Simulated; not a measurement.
**GaSiHS (triplet): geometry optimisation**

Method: UKS PBE0/def2-TZVP; program: unnamed code, Gaussian basis.

### Step 1. Starting geometry

4 atoms, charge 0, spin multiplicity 3.

Atoms are counted from 1 here; the program's logs count them from 0.

Bond lengths: Ga1–Si2 2.500 Å, Ga1–S3 2.523 Å, S3–H4 1.322 Å. Angles: Si2–Ga1–S3 59.9°, Ga1–S3–H4 155.1°.

Coordinates:

```xyz
4

Ga   -0.80329   -0.64257   -0.00517
Si   -0.00855    1.72732    0.02047
S     1.66832   -0.13616   -0.00667
H     2.73156    0.65011   -0.00058
```

The start was built by rule and, where that kept it together, relaxed with GFN2-xTB. Sticks and bond lists go by distance. No spin-orbit coupling is included. 

### Step 2. Relaxation

Input file in.yaml:

```yaml
crystal:
  periodic: [false, false, false]
  atoms:
    - {symbol: Ga, position_ang: [-0.803289, -0.642571, -0.005170]}
    - {symbol: Si, position_ang: [-0.008549, 1.727319, 0.020466]}
    - {symbol: S, position_ang: [1.668316, -0.136158, -0.006667]}
    - {symbol: H, position_ang: [2.731565, 0.650106, -0.000584]}
basis:
  gaussian: {orbitals: def2-TZVP}
magnetization: {spin_polarized: true, initial_magnetization: 2}
hamiltonian: {xc: pbe0}
relax: {f_tol: 0.004, max_steps: 80}
```

Started as:

```sh
$ dft run in.yaml --threads 1 --pin off --events-out ev --progress --plain --max-ram 2176MiB
```

What time and memory should one allow on 1 thread of Arm Neoverse V1, shared host?

About 1.9 min, with a peak of 0.37 GiB.
